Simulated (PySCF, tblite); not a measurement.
# C₄H₈F₂GeSi: geometry, infrared bands and NMR shifts

What infrared bands and NMR shifts should C₄H₈F₂GeSi (`FC(F)CC#C[SiH2][GeH3]`) show?

Computed with tblite 0.8.0 and PySCF 2.14.0, with density-fitted response routines of our own, on a single molecule in the gas phase. Atoms are numbered from 0 throughout.

## (1) The starting structure

16 atoms, charge 0, multiplicity 1; geometry from: force field or distance geometry start.

Bonds of the start (Å): F0–C1 1.39, C1–F2 1.39, C1–C3 1.52, C3–C4 1.47, C4–C5 1.21, C5–Si6 1.81, Si6–Ge7 2.31, C1–H8 1.09, C3–H9 1.12, C3–H10 1.11, Si6–H11 1.48, Si6–H12 1.47, Ge7–H13 1.55, Ge7–H14 1.56, Ge7–H15 1.55.

## (2) Optimising the geometry with GFN2-xTB

What the job is given:

```
{"job": {"kind": "relax", "xc": "GFN2-xTB", "basis": "xTB"}, "charge": 0, "multiplicity": 1}
F      3.950700    -0.041300    -1.293600
C      2.657400     0.163700    -0.817600
F      2.732500     0.982700     0.303600
C      2.047300    -1.177700    -0.437900
C      0.666700    -1.014300     0.044300
C     -0.470700    -0.868600     0.417300
Si    -2.170300    -0.638400     0.992600
Ge    -2.603300     1.625200     1.197200
H      2.059000     0.647100    -1.596600
H      2.643400    -1.660100     0.381000
H      2.043400    -1.857800    -1.316100
H     -2.340500    -1.292800     2.307400
H     -3.105500    -1.238300     0.036800
H     -2.423500     2.299100    -0.191000
H     -4.068400     1.832000     1.687400
H     -1.625900     2.248400     2.223400
```

Started as:

```
> OMP_NUM_THREADS=1 python probes_run.py task.json out
```

One launch serves the whole session: the jobs run in the order shown.

Standard output:

```text
step      E/eV     max force
  0    -699.08501    1.395
  1    -699.19932    0.905
  2    -699.22557    2.960
  3    -699.27690    0.916
  4    -699.29798    0.613
  5    -699.32151    0.415
  6    -699.33354    0.375
  7    -699.34484    0.302
  8    -699.35263    0.181
  9    -699.35798    0.185
 10    -699.36207    0.187
 11    -699.36472    0.129
 12    -699.36620    0.095
 13    -699.36733    0.106
 14    -699.36833    0.105
 15    -699.36908    0.084
 16    -699.36950    0.048
 17    -699.36972    0.040
 18    -699.36986    0.052
 19    -699.36998    0.041
 20    -699.37007    0.023
 21    -699.37013    0.025
 22    -699.37022    0.036
 23    -699.37034    0.054
 24    -699.37051    0.055
 25    -699.37067    0.035
 26    -699.37081    0.028
 27    -699.37095    0.029
 28    -699.37110    0.036
 29    -699.37124    0.029
 30    -699.37133    0.023
 31    -699.37140    0.023
 32    -699.37148    0.020
 33    -699.37157    0.022
 34    -699.37166    0.031
 35    -699.37174    0.034
 36    -699.37183    0.030
 37    -699.37191    0.024
 38    -699.37198    0.018
 39    -699.37202    0.014
 40    -699.37205    0.016
 41    -699.37208    0.022
 42    -699.37213    0.021
 43    -699.37218    0.019
 44    -699.37224    0.019
 45    -699.37229    0.020
 46    -699.37233    0.016
 47    -699.37235    0.013
 48    -699.37238    0.011
 49    -699.37241    0.019
 50    -699.37244    0.022
 51    -699.37248    0.017
 52    -699.37250    0.012
 53    -699.37252    0.011
 54    -699.37255    0.018
 55    -699.37259    0.020
 56    -699.37262    0.015
 57    -699.37266    0.014
 58    -699.37268    0.013
 59    -699.37271    0.019
 60    -699.37275    0.019
 61    -699.37278    0.015
 62    -699.37281    0.015
 63    -699.37284    0.016
 64    -699.37287    0.017
 65    -699.37290    0.011
 66    -699.37291    0.007
```

Along the way: (not every step is listed)

| step | energy from step 0 (eV) | largest force (eV/Å) |
| --- | --- | --- |
| 0 | 0.0000 | 1.3945 |
| 1 | -0.1143 | 0.9052 |
| 2 | -0.1406 | 2.9604 |
| 3 | -0.1919 | 0.9157 |
| 4 | -0.2130 | 0.6129 |
| 5 | -0.2365 | 0.4149 |
| 6 | -0.2485 | 0.3749 |
| 7 | -0.2598 | 0.3024 |
| 8 | -0.2676 | 0.1809 |
| 13 | -0.2823 | 0.1056 |
| 18 | -0.2849 | 0.0524 |
| 23 | -0.2853 | 0.0543 |
| 28 | -0.2861 | 0.0356 |
| 33 | -0.2866 | 0.0222 |
| 38 | -0.2870 | 0.0180 |
| 43 | -0.2872 | 0.0186 |
| 48 | -0.2874 | 0.0109 |
| 53 | -0.2875 | 0.0114 |
| 58 | -0.2877 | 0.0132 |
| 61 | -0.2878 | 0.0147 |
| 62 | -0.2878 | 0.0146 |
| 63 | -0.2878 | 0.0157 |
| 64 | -0.2879 | 0.0173 |
| 65 | -0.2879 | 0.0107 |
| 66 | -0.2879 | 0.0073 |

Close pairs (by a distance rule), those that changed most:

| bond | before (Å) | after (Å) | change (Å) |
| --- | --- | --- | --- |
| Ge7–H14 | 1.559 | 1.502 | -0.057 |
| Ge7–H13 | 1.554 | 1.500 | -0.053 |
| Ge7–H15 | 1.548 | 1.498 | -0.050 |
| C5–Si6 | 1.809 | 1.849 | +0.040 |
| C1–F2 | 1.391 | 1.353 | -0.037 |
| F0–C1 | 1.393 | 1.357 | -0.036 |
| C3–H9 | 1.122 | 1.094 | -0.028 |
| Si6–Ge7 | 2.314 | 2.338 | +0.024 |

The end geometry stands in the next job.

## (3) Vibrational analysis with GFN2-xTB

What the job is given:

```
{"job": {"kind": "ir", "xc": "GFN2-xTB", "basis": "xTB"}, "charge": 0, "multiplicity": 1}
F      3.839602    -0.007277    -1.392357
C      2.630066     0.152098    -0.797911
F      2.846745     0.920497     0.294761
C      2.050762    -1.204959    -0.409128
C      0.677884    -1.070752     0.037206
C     -0.460330    -0.941605     0.410022
Si    -2.195806    -0.687814     0.995425
Ge    -2.593526     1.608506     1.183274
H      1.987192     0.720860    -1.487518
H      2.664087    -1.629092     0.391301
H      2.103011    -1.860948    -1.282315
H     -2.332095    -1.366779     2.288004
H     -3.079961    -1.312229     0.004429
H     -2.461763     2.388986    -0.091235
H     -3.976992     1.954874     1.654053
H     -1.706477     2.344579     2.140106
```

Standard output:

```text
mode    cm-1     km/mol
  1       3.1      0.58
  2      17.2      0.02
  3      27.6      0.21
  4      47.3      2.45
  5      97.7      1.21
  6     145.2      5.74
  7     216.2      9.82
  8     306.7      3.18
  9     312.6     10.18
 10     334.8     58.86
 11     346.7     37.88
 12     383.9      4.05
 13     392.2     21.87
 14     456.9      7.90
 15     467.3     12.01
 16     508.1      5.89
 17     569.7     32.70
 18     625.5     27.64
 19     673.7    678.91
 20     759.9    438.61
 21     837.1    232.71
 22     866.9     13.51
 23     891.9    135.33
 24     893.2    127.58
 25    1006.4     25.24
 26    1026.6    184.79
 27    1088.5    118.48
 28    1102.0     24.92
 29    1149.1     29.35
 30    1242.2      3.72
 31    1275.3     21.68
 32    1311.9     41.07
 33    1414.5     10.15
 34    1937.4    250.55
 35    2022.6    517.79
 36    2038.1    467.63
 37    2212.8    392.55
 38    2223.7    277.59
 39    2321.0    132.88
 40    2891.8     32.51
 41    2966.3      6.46
 42    2974.7      8.14
```

The strongest bands and the atoms that carry them (share of the mass-weighted mode):

| cm⁻¹ | km/mol | atoms |
| --- | --- | --- |
| 674 | 678.9 | H12 32 %, H11 30 %, Si6 21 % |
| 760 | 438.6 | H12 41 %, H11 40 % |
| 837 | 232.7 | H15 25 %, H13 25 %, H14 25 %, H12 10 % |
| 1937 | 250.6 | H14 42 %, H13 34 %, H15 24 % |
| 2023 | 517.8 | H14 51 %, H13 45 % |
| 2038 | 467.6 | H15 73 %, H13 20 % |
| 2213 | 392.6 | H12 91 % |
| 2224 | 277.6 | H11 91 % |

## (4) NMR shieldings: PBE0/pcSseg-1

Settings changed since step 3:

```diff
@@ -1,2 +1,2 @@
-{"job": {"kind": "ir", "xc": "GFN2-xTB", "basis": "xTB"}, "charge": 0, "multiplicity": 1}
+{"job": {"kind": "nmr", "xc": "PBE0", "basis": "pcSseg-1"}, "charge": 0, "multiplicity": 1}
 F      3.839602    -0.007277    -1.392357
```

Method: GIAO PBE0/pcSseg-1 NMR shielding, non-relativistic, gas phase.

Standard output:

```text
coarse grid: 64928 points
cycle   1  E = -2722.2015788942  dE =  2.113e-01  |g| = 1.097e+00  |ddm| = 3.927e+00
cycle   2  E = -2722.0970415734  dE =  1.045e-01  |g| = 1.317e+00  |ddm| = 1.663e+00
cycle   3  E = -2722.3232847610  dE = -2.262e-01  |g| = 2.259e-01  |ddm| = 1.071e+00
cycle   4  E = -2722.3306770035  dE = -7.392e-03  |g| = 1.220e-01  |ddm| = 2.402e-01
cycle   5  E = -2722.3340482532  dE = -3.371e-03  |g| = 3.058e-02  |ddm| = 9.798e-02
cycle   6  E = -2722.3342217181  dE = -1.735e-04  |g| = 4.530e-03  |ddm| = 2.490e-02
cycle   7  E = -2722.3342250142  dE = -3.296e-06  |g| = 9.577e-04  |ddm| = 5.491e-03
final grid: 135984 points
cycle   8  E = -2722.3342158532  dE = -3.921e-08  |g| = 1.088e-03  |ddm| = 3.425e-03
cycle   9  E = -2722.3342156677  dE =  1.855e-07  |g| = 1.499e-03  |ddm| = 2.037e-03
cycle  10  E = -2722.3342160339  dE = -3.662e-07  |g| = 3.886e-04  |ddm| = 1.182e-03
cycle  11  E = -2722.3342160691  dE = -3.521e-08  |g| = 5.577e-05  |ddm| = 2.960e-04
cycle  12  E = -2722.3342160698  dE = -6.567e-10  |g| = 5.518e-06  |ddm| = 4.965e-05
converged SCF energy = -2722.3342160698

GIAO shielding tensors (ppm)
atom      isotropic    diamagn.    paramagn.     s11        s22        s33       span
  0 F      298.847     466.890    -168.043    198.341    331.625    366.574    168.232
  1 C       64.599     246.388    -181.790     47.459     67.037     79.300     31.841
  2 F      301.713     475.438    -173.726    209.587    329.810    365.741    156.153
  3 C      156.422     251.614     -95.192    139.201    155.576    174.490     35.288
  4 C       74.862     274.832    -199.970    -19.689    -19.177    263.451    283.140
  5 C      101.998     259.594    -157.596     14.683     23.755    267.555    252.872
  6 Si     445.172     882.401    -437.229    427.569    449.004    458.943     31.374
  7 Ge    1701.722    2758.088   -1056.367   1677.297   1688.011   1739.857     62.560
  8 H       25.495      30.512      -5.017     22.914     25.847     27.725      4.811
  9 H       28.665      27.799       0.866     24.624     28.125     33.244      8.620
 10 H       28.924      28.434       0.491     23.683     28.765     34.324     10.641
 11 H       27.215      28.153      -0.938     23.122     25.633     32.891      9.769
 12 H       27.234      28.457      -1.223     23.126     25.664     32.912      9.786
 13 H       28.484      30.662      -2.178     22.038     23.254     40.159     18.121
 14 H       28.587      28.564       0.023     22.016     22.468     41.276     19.260
 15 H       28.453      30.378      -1.925     21.935     23.241     40.185     18.250
```

Run time: 75 s. Hardware: 1 thread of Arm Neoverse N1, shared host; peak memory 0.9 GiB.

Shifts follow as δ = σ(reference) − σ, with reference shieldings (ppm) from runs at the same level and on the same kind of geometry: 1H TMS 31.72, 13C TMS 186.9, 29Si TMS 349.2, 19F CFCl3 170.9, 73Ge GeMe4 1331. The references are single molecules in the gas phase, so shifts against H2O, NH3, PH3, H3PO4 or CFCl3 are not on the usual liquid scales and can be off by tens of ppm. Atoms listed in one row are averaged.

| atoms | environment | σ (ppm) | δ (ppm) |
| --- | --- | --- | --- |
| C1 | sp3 CH bonded to 2 F | 64.6 | 122.3 |
| C4 | alkyne carbon | 74.9 | 112.1 |
| C5 | alkyne carbon | 102.0 | 84.9 |
| C3 | propargylic sp3 CH2 | 156.4 | 30.5 |
| H8 | hydrogen on an sp3 CH bonded to 2 F | 25.50 | 6.22 |
| H11, H12 | hydrogen on a silicon bonded to C, Ge | 27.22 | 4.49 |
| H13, H14, H15 | hydrogen on a germanium bonded to Si | 28.51 | 3.21 |
| H9, H10 | hydrogen on a propargylic sp3 CH2 | 28.79 | 2.92 |
| F0, F2 | fluorine of a CF2 group | 300.3 | -129.3 |
| Si6 | silicon bonded to C, Ge, 2 H | 445.2 | -96.0 |
| Ge7 | germanium bonded to Si, 3 H | 1702 | -371 |

Charges from the same density, by scheme (e):

| atoms | Mulliken | IAO | Hirshfeld | ESP fit |
| --- | --- | --- | --- | --- |
| F0, F2 | -0.30 | -0.30 | -0.11 | -0.24 |
| C1 | 0.51 | 0.46 | 0.16 | 0.46 |
| C3 | -0.21 | -0.31 | -0.07 | -0.36 |
| C4 | 0.01 | -0.02 | -0.03 | 0.06 |
| C5 | -0.44 | -0.35 | -0.17 | -0.34 |
| Si6 | 0.57 | 0.51 | 0.28 | 0.38 |
| Ge7 | -0.20 | 0.18 | 0.20 | 0.05 |

Mayer bond orders: F0–C1 0.95, C1–F2 0.97, C1–C3 1.02, C3–C4 1.04, C4–C5 2.53, C5–Si6 1.00, Si6–Ge7 0.88.

Orbitals, density, ELF and potential are computed afterwards from the orbital file.

Frontier orbitals at PBE0/pcSseg-1, with the share of their density that lies nearest to each atom:

| orbital | energy (eV) | lies on |
| --- | --- | --- |
| HOMO | -7.96 | C4, C5 about 30 % each; Ge7 10 %; Si6 7 % |
| LUMO | -0.33 | C4, C5 about 23 % each; Si6 13 %; Ge7 9 % |

ELF in a plane through or near 8 of the atoms.

Ten even steps from ' ' (0.00) to '@' (1.00):
```
                                                        
                                                        
                                                        
                                                        
                        ::--::  ..::::..                
              ..--..  --******++::..----..              
              ++##==--++##%%**%%--::..::..              
            ..**%%**##**--##==%%::####..::              
              --++++%%**..%%::%%++....##**......        
        ..::....**++**##**%%****==**@@%%**--**##--      
        --##**::##@@--..++**++::..**++....**@@@@@@      
        ==%%####  ::::  ..--::  ..--..##****@@@@@@::    
        ==%%****--==--          ..::..**==**@@@@@@..    
        --**%%::::--..            ::--....++@@@@%%      
        ..--==                    ..----::::==++::      
                                    ....                
                                                        
                                                        
                                                        
                                                        
```
The map spans 14.3 Å across and 9.2 Å up, centred on the molecule. Atoms in the plane (x, y in Å): F0 (-4.1, -1.0), C1 (-2.7, -0.8), C3 (-2.4, 0.7), C4 (-0.9, 0.9), C5 (0.3, 1.0), Si6 (2.1, 1.2), Ge7 (3.1, -0.9), H14 (4.6, -0.9).

log10 of the density (e/Å³) in the same plane.

Ten even steps from '0' (-4.0) to '9' (1.8):
```
0000000000000000000000000000
0000000000000000111100000000
0000000000011111222221000000
0000000111222333333322000000
0000001222333444444432100000
0000012444445555556543100000
0000023555566666677543210000
0000124567677787699553221000
0000234569777776666654332100
0001345567666666566665443100
0002466677655555556766554210
0003578777644444457986664210
0003578777643323456986654210
0002567666542222456665553210
0001345445432112345554442100
0000123233321001234443321000
0000000112100001223332210000
0000000000000000112221100000
0000000000000000000100000000
0000000000000000000000000000
```
The map spans 14.3 Å across and 9.2 Å up, centred on the molecule. Atoms in the plane (x, y in Å): F0 (-4.1, -1.0), C1 (-2.7, -0.8), C3 (-2.4, 0.7), C4 (-0.9, 0.9), C5 (0.3, 1.0), Si6 (2.1, 1.2), Ge7 (3.1, -0.9), H14 (4.6, -0.9).

On the surface of density 0.002 e/bohr³ the electrostatic potential runs from -0.78 V near F2 to 1.30 V near H8.

## (5) What came out

| quantity | value |
| --- | --- |
| strongest single infrared mode (GFN2-xTB) | 674 cm⁻¹, 679 km/mol |
| zero-point energy (GFN2-xTB) | 60.6 kcal/mol |
| 13C shifts against TMS (PBE0/pcSseg-1) | 122.3, 112.1, 84.9, 30.5 ppm |
| 1H shifts against TMS (PBE0/pcSseg-1, means over atoms taken as alike) | 6.22, 4.49, 3.21, 2.92 ppm |
| 19F shifts against CFCl3 (PBE0/pcSseg-1, means over atoms taken as alike) | -129.3 ppm |
| 29Si shifts against TMS (PBE0/pcSseg-1) | -96.0 ppm |
| 73Ge shifts against GeMe4 (PBE0/pcSseg-1) | -371 ppm |
| surface potential, least and greatest | -0.78 V and 1.30 V |

What this shows: The optimisation took 66 steps and gained 0.288 eV; among the close pairs (by a distance rule), Ge7–H14 changed most, from 1.559 to 1.502 Å. All 42 modes are real, so the xTB geometry is a minimum. The strongest single mode, at 674 cm⁻¹, is carried by H12, H11, Si6. Unscaled tight-binding wavenumbers are off by several per cent, some by more. Its intensities can rank the bands wrongly. The most deshielded hydrogen is H8 (hydrogen on an sp3 CH bonded to 2 F), at 6.22 ppm: its carbon carries F, which withdraws density. At PBE0/pcSseg-1: The largest span, 283 ppm, is at C4, where the paramagnetic term is -200 ppm. By nearest atom (PBE0/pcSseg-1), the HOMO sits on C4, C5 about 30 % each; Ge7 10 % and the LUMO on C4, C5 about 23 % each; Si6 13 %. Spin-orbit coupling is left out, which matters for shieldings and couplings at and beside the heavy atoms.
